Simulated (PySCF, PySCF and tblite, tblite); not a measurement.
# C₃H₆Se: a scan of ring puckering, part 3 of 4

PySCF and tblite. Atoms count from 0.

## Step 18: Couplings, coordinate held at 22.8: B3LYP/pcseg-1+pcJ-1

The job: settings as JSON, then the geometry in Å.

```
{"job": {"kind": "j", "xc": "B3LYP", "basis": {"default": "pcseg-1", "H": "pcJ-1"}, "nuclei": ["H"], "every": 1, "pop": false}, "charge": 0, "multiplicity": 1}
C     -0.069250    -0.721381    -0.045007
C      1.154234     0.157531     0.186695
Se     0.268228     1.695322    -0.710149
C     -1.096548     0.412069    -0.043339
H     -0.233590    -1.494207     0.708528
H     -0.022375    -1.188817    -1.027592
H      2.084912    -0.163133    -0.276952
H      1.312322     0.403393     1.235688
H     -1.961008     0.291061    -0.692262
H     -1.403595     0.708771     0.958068
```

The program printed:

```text
coarse grid: 37704 points
cycle   1  E = -2519.1907981345  dE = -6.245e-01  |g| = 2.346e-01  |ddm| = 2.874e+00
cycle   2  E = -2519.1888250296  dE =  1.973e-03  |g| = 2.654e-01  |ddm| = 5.570e-01
cycle   3  E = -2519.2065889245  dE = -1.776e-02  |g| = 5.521e-02  |ddm| = 2.777e-01
cycle   4  E = -2519.2074157634  dE = -8.268e-04  |g| = 2.188e-02  |ddm| = 1.021e-01
cycle   5  E = -2519.2075536801  dE = -1.379e-04  |g| = 4.851e-03  |ddm| = 3.196e-02
cycle   6  E = -2519.2075593561  dE = -5.676e-06  |g| = 1.100e-03  |ddm| = 5.384e-03
final grid: 78936 points
cycle   7  E = -2519.2074991615  dE =  8.218e-08  |g| = 1.259e-03  |ddm| = 2.760e-03
cycle   8  E = -2519.2074989786  dE =  1.830e-07  |g| = 1.527e-03  |ddm| = 2.704e-03
cycle   9  E = -2519.2074995557  dE = -5.771e-07  |g| = 7.354e-05  |ddm| = 1.408e-03
cycle  10  E = -2519.2074995572  dE = -1.535e-09  |g| = 1.513e-05  |ddm| = 1.275e-04
cycle  11  E = -2519.2074995573  dE = -6.639e-11  |g| = 4.010e-06  |ddm| = 1.816e-05
converged SCF energy = -2519.2074995573

Indirect spin-spin couplings (Hz)
  i      j    bonds     total        FC       PSO       DSO        SD
  4 H    5 H    2    -11.050   -11.007     2.021    -2.065         -
  4 H    6 H    3      0.486     0.651     1.126    -1.290         -
  4 H    7 H    3      7.247     6.802     0.335     0.110         -
  4 H    8 H    3      0.477     0.639     1.121    -1.282         -
  4 H    9 H    3      7.110     6.664     0.333     0.113         -
  5 H    6 H    3      8.928     8.345     0.228     0.355         -
  5 H    7 H    3     12.843    13.474     1.869    -2.499         -
  5 H    8 H    3      8.788     8.201     0.221     0.366         -
  5 H    9 H    3     12.564    13.190     1.862    -2.488         -
  6 H    7 H    2     -7.837    -8.146     2.165    -1.856         -
  6 H    8 H    4      3.417     4.292     1.270    -2.145         -
  6 H    9 H    4     -1.627    -0.803     1.319    -2.143         -
  7 H    8 H    4     -1.621    -0.797     1.319    -2.143         -
  7 H    9 H    4      0.553    -0.129    -0.320     1.001         -
  8 H    9 H    2     -7.670    -7.968     2.172    -1.874         -
```

Wall time 7.8 s (1 thread of Arm Neoverse V1, shared host); peak memory 0.66 GiB.

This run: HOMO -5.76 eV, LUMO -0.56 eV; dipole 1.78 D.

## Step 19: Couplings, coordinate held at -22.8: B3LYP/pcseg-1+pcJ-1

The job: settings as JSON, then the geometry in Å.

```
{"job": {"kind": "j", "xc": "B3LYP", "basis": {"default": "pcseg-1", "H": "pcJ-1"}, "nuclei": ["H"], "every": 1, "pop": false}, "charge": 0, "multiplicity": 1}
C     -0.094258    -0.692850     0.236596
C      1.165992     0.142836     0.045619
Se     0.163812     1.815505     0.434332
C     -1.085416     0.395496    -0.179980
H     -0.229270    -0.945128     1.287631
H     -0.137274    -1.609085    -0.355816
H      1.510291     0.169164    -0.987127
H      1.995169    -0.056994     0.721070
H     -1.208052     0.472700    -1.258974
H     -2.052148     0.394862     0.318484
```

The program printed:

```text
coarse grid: 37704 points
cycle   1  E = -2519.1908161590  dE = -6.247e-01  |g| = 2.345e-01  |ddm| = 2.874e+00
cycle   2  E = -2519.1888398229  dE =  1.976e-03  |g| = 2.653e-01  |ddm| = 5.568e-01
cycle   3  E = -2519.2065941383  dE = -1.775e-02  |g| = 5.522e-02  |ddm| = 2.776e-01
cycle   4  E = -2519.2074212293  dE = -8.271e-04  |g| = 2.186e-02  |ddm| = 1.021e-01
cycle   5  E = -2519.2075589487  dE = -1.377e-04  |g| = 4.850e-03  |ddm| = 3.195e-02
cycle   6  E = -2519.2075646210  dE = -5.672e-06  |g| = 1.100e-03  |ddm| = 5.382e-03
final grid: 78936 points
cycle   7  E = -2519.2075116183  dE =  9.502e-08  |g| = 1.268e-03  |ddm| = 2.665e-03
cycle   8  E = -2519.2075114306  dE =  1.876e-07  |g| = 1.542e-03  |ddm| = 2.746e-03
cycle   9  E = -2519.2075120193  dE = -5.887e-07  |g| = 7.356e-05  |ddm| = 1.424e-03
cycle  10  E = -2519.2075120209  dE = -1.579e-09  |g| = 1.460e-05  |ddm| = 1.267e-04
cycle  11  E = -2519.2075120209  dE = -4.820e-11  |g| = 3.186e-06  |ddm| = 1.646e-05
converged SCF energy = -2519.2075120209

Indirect spin-spin couplings (Hz)
  i      j    bonds     total        FC       PSO       DSO        SD
  4 H    5 H    2    -11.113   -11.072     2.018    -2.059         -
  4 H    6 H    3     12.874    13.505     1.869    -2.499         -
  4 H    7 H    3      8.930     8.348     0.229     0.354         -
  4 H    8 H    3     12.576    13.202     1.861    -2.487         -
  4 H    9 H    3      8.798     8.210     0.220     0.368         -
  5 H    6 H    3      7.241     6.797     0.337     0.106         -
  5 H    7 H    3      0.486     0.650     1.124    -1.288         -
  5 H    8 H    3      7.100     6.657     0.336     0.107         -
  5 H    9 H    3      0.478     0.639     1.120    -1.282         -
  6 H    7 H    2     -7.877    -8.188     2.164    -1.854         -
  6 H    8 H    4      0.548    -0.131    -0.317     0.997         -
  6 H    9 H    4     -1.621    -0.797     1.319    -2.143         -
  7 H    8 H    4     -1.628    -0.804     1.319    -2.143         -
  7 H    9 H    4      3.414     4.288     1.270    -2.145         -
  8 H    9 H    2     -7.720    -8.020     2.170    -1.869         -
```

It took 7.8 s on 1 thread of Arm Neoverse V1, shared host; peak memory 0.66 GiB.

This run: HOMO -5.76 eV, LUMO -0.56 eV; dipole 1.78 D.

## Step 20: Couplings, coordinate held at 8.2: B3LYP/pcseg-1+pcJ-1

The job: settings as JSON, then the geometry in Å.

```
{"job": {"kind": "j", "xc": "B3LYP", "basis": {"default": "pcseg-1", "H": "pcJ-1"}, "nuclei": ["H"], "every": 1, "pop": false}, "charge": 0, "multiplicity": 1}
C     -0.078550    -0.696919     0.046667
C      1.188957     0.154769     0.146470
Se     0.246450     1.829478    -0.354978
C     -1.121465     0.413883    -0.091357
H     -0.239777    -1.332999     0.917039
H     -0.057490    -1.331005    -0.839281
H      1.984430    -0.102797    -0.549393
H      1.589730     0.236715     1.155567
H     -1.798279     0.321439    -0.937814
H     -1.687782     0.604323     0.818781
```

The program printed:

```text
coarse grid: 37704 points
cycle   1  E = -2519.1909941202  dE = -6.407e-01  |g| = 2.354e-01  |ddm| = 2.905e+00
cycle   2  E = -2519.1893117539  dE =  1.682e-03  |g| = 2.639e-01  |ddm| = 5.480e-01
cycle   3  E = -2519.2068776798  dE = -1.757e-02  |g| = 5.650e-02  |ddm| = 2.754e-01
cycle   4  E = -2519.2077593343  dE = -8.817e-04  |g| = 2.074e-02  |ddm| = 9.843e-02
cycle   5  E = -2519.2078817746  dE = -1.224e-04  |g| = 4.880e-03  |ddm| = 3.040e-02
cycle   6  E = -2519.2078874946  dE = -5.720e-06  |g| = 1.061e-03  |ddm| = 5.112e-03
final grid: 78936 points
cycle   7  E = -2519.2078925510  dE =  5.031e-08  |g| = 1.228e-03  |ddm| = 2.568e-03
cycle   8  E = -2519.2078923879  dE =  1.631e-07  |g| = 1.476e-03  |ddm| = 2.504e-03
cycle   9  E = -2519.2078929237  dE = -5.358e-07  |g| = 7.107e-05  |ddm| = 1.292e-03
cycle  10  E = -2519.2078929252  dE = -1.442e-09  |g| = 1.483e-05  |ddm| = 1.240e-04
cycle  11  E = -2519.2078929252  dE = -6.639e-11  |g| = 4.220e-06  |ddm| = 1.781e-05
converged SCF energy = -2519.2078929252

Indirect spin-spin couplings (Hz)
  i      j    bonds     total        FC       PSO       DSO        SD
  4 H    5 H    2    -13.163   -13.084     2.016    -2.094         -
  4 H    6 H    3      3.194     3.507     1.391    -1.705         -
  4 H    7 H    3     11.574    10.976     0.127     0.471         -
  4 H    8 H    3      3.184     3.498     1.390    -1.704         -
  4 H    9 H    3     11.595    10.995     0.125     0.476         -
  5 H    6 H    3     12.581    11.926     0.073     0.582         -
  5 H    7 H    3      9.284     9.782     1.692    -2.189         -
  5 H    8 H    3     12.575    11.923     0.078     0.575         -
  5 H    9 H    3      9.319     9.818     1.694    -2.193         -
  6 H    7 H    2     -8.995    -9.335     2.163    -1.823         -
  6 H    8 H    4     -0.194     0.418     0.937    -1.549         -
  6 H    9 H    4     -1.265    -0.277     1.353    -2.341         -
  7 H    8 H    4     -1.258    -0.270     1.353    -2.341         -
  7 H    9 H    4     -0.550    -0.511     0.379    -0.417         -
  8 H    9 H    2     -8.990    -9.329     2.164    -1.825         -
```

It took 7.7 s on 1 thread of Arm Neoverse V1, shared host; peak memory 0.66 GiB.

In short: HOMO -5.71 eV, LUMO -0.55 eV; dipole 1.84 D.

## Step 21: Couplings, coordinate held at 34.3: B3LYP/pcseg-1+pcJ-1

The job: settings as JSON, then the geometry in Å.

```
{"job": {"kind": "j", "xc": "B3LYP", "basis": {"default": "pcseg-1", "H": "pcJ-1"}, "nuclei": ["H"], "every": 1, "pop": false}, "charge": 0, "multiplicity": 1}
C     -0.052470    -0.761334    -0.120833
C      1.101076     0.159399     0.218689
Se     0.269320     1.547706    -0.943230
C     -1.064096     0.418381     0.004148
H     -0.217981    -1.598055     0.563012
H     -0.001132    -1.122986    -1.143056
H      2.102490    -0.151450    -0.079220
H      1.092547     0.503666     1.249281
H     -2.024535     0.311694    -0.497173
H     -1.182826     0.766442     1.025443
```

The program printed:

```text
coarse grid: 37704 points
cycle   1  E = -2519.1805383876  dE = -6.070e-01  |g| = 2.284e-01  |ddm| = 2.874e+00
cycle   2  E = -2519.1791234494  dE =  1.415e-03  |g| = 2.559e-01  |ddm| = 5.549e-01
cycle   3  E = -2519.1956143753  dE = -1.649e-02  |g| = 5.360e-02  |ddm| = 2.714e-01
cycle   4  E = -2519.1963553421  dE = -7.410e-04  |g| = 2.339e-02  |ddm| = 9.983e-02
cycle   5  E = -2519.1965142989  dE = -1.590e-04  |g| = 5.089e-03  |ddm| = 3.369e-02
cycle   6  E = -2519.1965205404  dE = -6.241e-06  |g| = 1.252e-03  |ddm| = 5.860e-03
final grid: 78936 points
cycle   7  E = -2519.1965465790  dE =  1.823e-07  |g| = 1.571e-03  |ddm| = 3.638e-03
cycle   8  E = -2519.1965461351  dE =  4.438e-07  |g| = 2.050e-03  |ddm| = 3.677e-03
cycle   9  E = -2519.1965472048  dE = -1.070e-06  |g| = 1.666e-04  |ddm| = 2.014e-03
cycle  10  E = -2519.1965472127  dE = -7.884e-09  |g| = 2.082e-05  |ddm| = 2.238e-04
cycle  11  E = -2519.1965472128  dE = -1.173e-10  |g| = 4.358e-06  |ddm| = 2.266e-05
converged SCF energy = -2519.1965472128

Indirect spin-spin couplings (Hz)
  i      j    bonds     total        FC       PSO       DSO        SD
  4 H    5 H    2     -8.626    -8.627     2.058    -2.057         -
  4 H    6 H    3      0.357     0.458     0.999    -1.100         -
  4 H    7 H    3      4.376     4.060     0.507    -0.191         -
  4 H    8 H    3      0.251     0.330     0.957    -1.036         -
  4 H    9 H    3      3.728     3.404     0.486    -0.161         -
  5 H    6 H    3      5.540     5.077     0.438     0.025         -
  5 H    7 H    3     13.104    13.812     1.940    -2.648         -
  5 H    8 H    3      4.857     4.371     0.387     0.099         -
  5 H    9 H    3     11.005    11.679     1.889    -2.563         -
  6 H    7 H    2     -6.602    -6.904     2.141    -1.839         -
  6 H    8 H    4      7.634     8.608     1.433    -2.406         -
  6 H    9 H    4     -0.696    -0.055     1.291    -1.932         -
  7 H    8 H    4     -0.468     0.174     1.289    -1.931         -
  7 H    9 H    4      1.139    -0.157    -1.008     2.304         -
  8 H    9 H    2     -5.695    -5.937     2.170    -1.928         -
```

Run time: 7.7 s. Hardware: 1 thread of Arm Neoverse V1, shared host; peak memory 0.66 GiB.

This run: HOMO -5.76 eV, LUMO -0.58 eV; dipole 1.72 D.

## Step 22: Couplings, coordinate held at -28.9: B3LYP/pcseg-1+pcJ-1

The job: settings as JSON, then the geometry in Å.

```
{"job": {"kind": "j", "xc": "B3LYP", "basis": {"default": "pcseg-1", "H": "pcJ-1"}, "nuclei": ["H"], "every": 1, "pop": false}, "charge": 0, "multiplicity": 1}
C     -0.096517    -0.701519     0.281425
C      1.142807     0.140051     0.023742
Se     0.142743     1.769628     0.575832
C     -1.065683     0.393263    -0.199712
H     -0.228417    -0.889044     1.344768
H     -0.148741    -1.646859    -0.264105
H      1.392378     0.221137    -1.032358
H      2.029414    -0.079172     0.616594
H     -1.080398     0.499630    -1.281867
H     -2.074117     0.380343     0.208470
```

The program printed:

```text
coarse grid: 37704 points
cycle   1  E = -2519.1872774833  dE = -6.155e-01  |g| = 2.322e-01  |ddm| = 2.871e+00
cycle   2  E = -2519.1854549301  dE =  1.823e-03  |g| = 2.622e-01  |ddm| = 5.576e-01
cycle   3  E = -2519.2027868490  dE = -1.733e-02  |g| = 5.447e-02  |ddm| = 2.756e-01
cycle   4  E = -2519.2035748038  dE = -7.880e-04  |g| = 2.267e-02  |ddm| = 1.014e-01
cycle   5  E = -2519.2037235184  dE = -1.487e-04  |g| = 4.917e-03  |ddm| = 3.279e-02
cycle   6  E = -2519.2037293562  dE = -5.838e-06  |g| = 1.153e-03  |ddm| = 5.585e-03
final grid: 78936 points
cycle   7  E = -2519.2037281442  dE =  1.198e-07  |g| = 1.360e-03  |ddm| = 2.905e-03
cycle   8  E = -2519.2037279025  dE =  2.416e-07  |g| = 1.680e-03  |ddm| = 3.089e-03
cycle   9  E = -2519.2037286097  dE = -7.072e-07  |g| = 9.991e-05  |ddm| = 1.623e-03
cycle  10  E = -2519.2037286126  dE = -2.844e-09  |g| = 1.668e-05  |ddm| = 1.495e-04
cycle  11  E = -2519.2037286127  dE = -9.459e-11  |g| = 3.284e-06  |ddm| = 1.784e-05
converged SCF energy = -2519.2037286127

Indirect spin-spin couplings (Hz)
  i      j    bonds     total        FC       PSO       DSO        SD
  4 H    5 H    2     -9.840    -9.819     2.035    -2.055         -
  4 H    6 H    3     13.152    13.825     1.912    -2.585         -
  4 H    7 H    3      7.007     6.485     0.337     0.186         -
  4 H    8 H    3     12.201    12.858     1.889    -2.546         -
  4 H    9 H    3      6.628     6.094     0.315     0.219         -
  5 H    6 H    3      5.561     5.186     0.430    -0.055         -
  5 H    7 H    3      0.284     0.407     1.046    -1.169         -
  5 H    8 H    3      5.202     4.824     0.422    -0.044         -
  5 H    9 H    3      0.249     0.363     1.028    -1.142         -
  6 H    7 H    2     -7.170    -7.469     2.156    -1.857         -
  6 H    8 H    4      0.920    -0.094    -0.680     1.695         -
  6 H    9 H    4     -1.228    -0.501     1.302    -2.029         -
  7 H    8 H    4     -1.293    -0.565     1.302    -2.030         -
  7 H    9 H    4      5.621     6.558     1.368    -2.304         -
  8 H    9 H    2     -6.740    -7.010     2.171    -1.901         -
```

It took 7.8 s on 1 thread of Arm Neoverse V1, shared host; peak memory 0.66 GiB.

This run: HOMO -5.77 eV, LUMO -0.57 eV; dipole 1.75 D.

## Step 23: Couplings, coordinate held at -15.9: B3LYP/pcseg-1+pcJ-1

The job: settings as JSON, then the geometry in Å.

```
{"job": {"kind": "j", "xc": "B3LYP", "basis": {"default": "pcseg-1", "H": "pcJ-1"}, "nuclei": ["H"], "every": 1, "pop": false}, "charge": 0, "multiplicity": 1}
C     -0.091307    -0.689605     0.191670
C      1.182301     0.145054     0.071676
Se     0.183384     1.851057     0.264944
C     -1.105005     0.399078    -0.157722
H     -0.232088    -1.025159     1.218642
H     -0.121807    -1.561406    -0.463086
H      1.637113     0.105013    -0.916800
H      1.936192    -0.013272     0.839260
H     -1.356536     0.436413    -1.216510
H     -2.009854     0.426291     0.444987
```

The program printed:

```text
coarse grid: 37704 points
cycle   1  E = -2519.1915819643  dE = -6.321e-01  |g| = 2.355e-01  |ddm| = 2.885e+00
cycle   2  E = -2519.1896846353  dE =  1.897e-03  |g| = 2.656e-01  |ddm| = 5.532e-01
cycle   3  E = -2519.2074794129  dE = -1.779e-02  |g| = 5.593e-02  |ddm| = 2.775e-01
cycle   4  E = -2519.2083389929  dE = -8.596e-04  |g| = 2.115e-02  |ddm| = 1.013e-01
cycle   5  E = -2519.2084670146  dE = -1.280e-04  |g| = 4.847e-03  |ddm| = 3.112e-02
cycle   6  E = -2519.2084726679  dE = -5.653e-06  |g| = 1.072e-03  |ddm| = 5.226e-03
final grid: 78936 points
cycle   7  E = -2519.2084579630  dE =  7.399e-08  |g| = 1.214e-03  |ddm| = 2.536e-03
cycle   8  E = -2519.2084577986  dE =  1.644e-07  |g| = 1.465e-03  |ddm| = 2.514e-03
cycle   9  E = -2519.2084583273  dE = -5.287e-07  |g| = 6.701e-05  |ddm| = 1.307e-03
cycle  10  E = -2519.2084583286  dE = -1.318e-09  |g| = 1.361e-05  |ddm| = 1.183e-04
cycle  11  E = -2519.2084583287  dE = -3.411e-11  |g| = 3.530e-06  |ddm| = 1.627e-05
converged SCF energy = -2519.2084583287

Indirect spin-spin couplings (Hz)
  i      j    bonds     total        FC       PSO       DSO        SD
  4 H    5 H    2    -12.351   -12.292     2.012    -2.071         -
  4 H    6 H    3     11.733    12.307     1.802    -2.376         -
  4 H    7 H    3     11.008    10.377     0.134     0.497         -
  4 H    8 H    3     11.682    12.255     1.800    -2.373         -
  4 H    9 H    3     11.014    10.381     0.131     0.502         -
  5 H    6 H    3      9.372     8.853     0.235     0.284         -
  5 H    7 H    3      1.305     1.532     1.240    -1.467         -
  5 H    8 H    3      9.349     8.832     0.236     0.282         -
  5 H    9 H    3      1.313     1.541     1.242    -1.471         -
  6 H    7 H    2     -8.561    -8.891     2.167    -1.837         -
  6 H    9 H    4     -1.575    -0.656     1.338    -2.257         -
  7 H    8 H    4     -1.569    -0.651     1.338    -2.257         -
  7 H    9 H    4      1.324     2.100     1.131    -1.906         -
  8 H    9 H    2     -8.555    -8.885     2.166    -1.837         -
```

Wall time 7.8 s (1 thread of Arm Neoverse V1, shared host); peak memory 0.66 GiB.

In short: HOMO -5.74 eV, LUMO -0.55 eV; dipole 1.81 D.

## Step 24: Couplings, coordinate held at -0: B3LYP/pcseg-1+pcJ-1

The job: settings as JSON, then the geometry in Å.

```
{"job": {"kind": "j", "xc": "B3LYP", "basis": {"default": "pcseg-1", "H": "pcJ-1"}, "nuclei": ["H"], "every": 1, "pop": false}, "charge": 0, "multiplicity": 1}
C     -0.081817    -0.689094     0.095350
C      1.196537     0.153808     0.122365
Se     0.229237     1.867433    -0.145377
C     -1.123226     0.413938    -0.115035
H     -0.238069    -1.230508     1.028017
H     -0.079663    -1.413857    -0.718350
H      1.889243    -0.042390    -0.693662
H      1.730308     0.142997     1.070712
H     -1.664447     0.356409    -1.057366
H     -1.824776     0.541874     0.707027
```

The program printed:

```text
coarse grid: 37704 points
cycle   1  E = -2519.1905741023  dE = -6.441e-01  |g| = 2.353e-01  |ddm| = 2.918e+00
cycle   2  E = -2519.1889888204  dE =  1.585e-03  |g| = 2.630e-01  |ddm| = 5.453e-01
cycle   3  E = -2519.2064349555  dE = -1.745e-02  |g| = 5.672e-02  |ddm| = 2.742e-01
cycle   4  E = -2519.2073243843  dE = -8.894e-04  |g| = 2.057e-02  |ddm| = 9.613e-02
cycle   5  E = -2519.2074445341  dE = -1.201e-04  |g| = 4.898e-03  |ddm| = 3.001e-02
cycle   6  E = -2519.2074502915  dE = -5.757e-06  |g| = 1.058e-03  |ddm| = 5.062e-03
final grid: 78936 points
cycle   7  E = -2519.2074582091  dE =  6.304e-08  |g| = 1.261e-03  |ddm| = 2.646e-03
cycle   8  E = -2519.2074580351  dE =  1.740e-07  |g| = 1.520e-03  |ddm| = 2.540e-03
cycle   9  E = -2519.2074586035  dE = -5.684e-07  |g| = 6.881e-05  |ddm| = 1.310e-03
cycle  10  E = -2519.2074586049  dE = -1.343e-09  |g| = 1.372e-05  |ddm| = 1.201e-04
cycle  11  E = -2519.2074586049  dE = -4.275e-11  |g| = 4.153e-06  |ddm| = 1.680e-05
converged SCF energy = -2519.2074586049

Indirect spin-spin couplings (Hz)
  i      j    bonds     total        FC       PSO       DSO        SD
  4 H    5 H    2    -13.621   -13.542     2.012    -2.092         -
  4 H    6 H    3      6.119     6.527     1.548    -1.957         -
  4 H    7 H    3     12.847    12.203     0.071     0.573         -
  4 H    8 H    3      6.116     6.524     1.548    -1.956         -
  4 H    9 H    3     12.845    12.200     0.071     0.574         -
  5 H    6 H    3     12.856    12.210     0.070     0.576         -
  5 H    7 H    3      6.115     6.523     1.548    -1.956         -
  5 H    8 H    3     12.852    12.206     0.070     0.575         -
  5 H    9 H    3      6.116     6.524     1.548    -1.956         -
  6 H    7 H    2     -9.179    -9.522     2.161    -1.818         -
  6 H    8 H    4     -0.798    -0.436     0.684    -1.046         -
  6 H    9 H    4     -1.074    -0.060     1.359    -2.373         -
  7 H    8 H    4     -1.073    -0.059     1.359    -2.373         -
  7 H    9 H    4     -0.798    -0.434     0.685    -1.048         -
  8 H    9 H    2     -9.164    -9.507     2.161    -1.818         -
```

Wall time 7.8 s (1 thread of Arm Neoverse V1, shared host); peak memory 0.66 GiB.

This run: HOMO -5.70 eV, LUMO -0.55 eV; dipole 1.86 D.

[end of part 3 of 4]
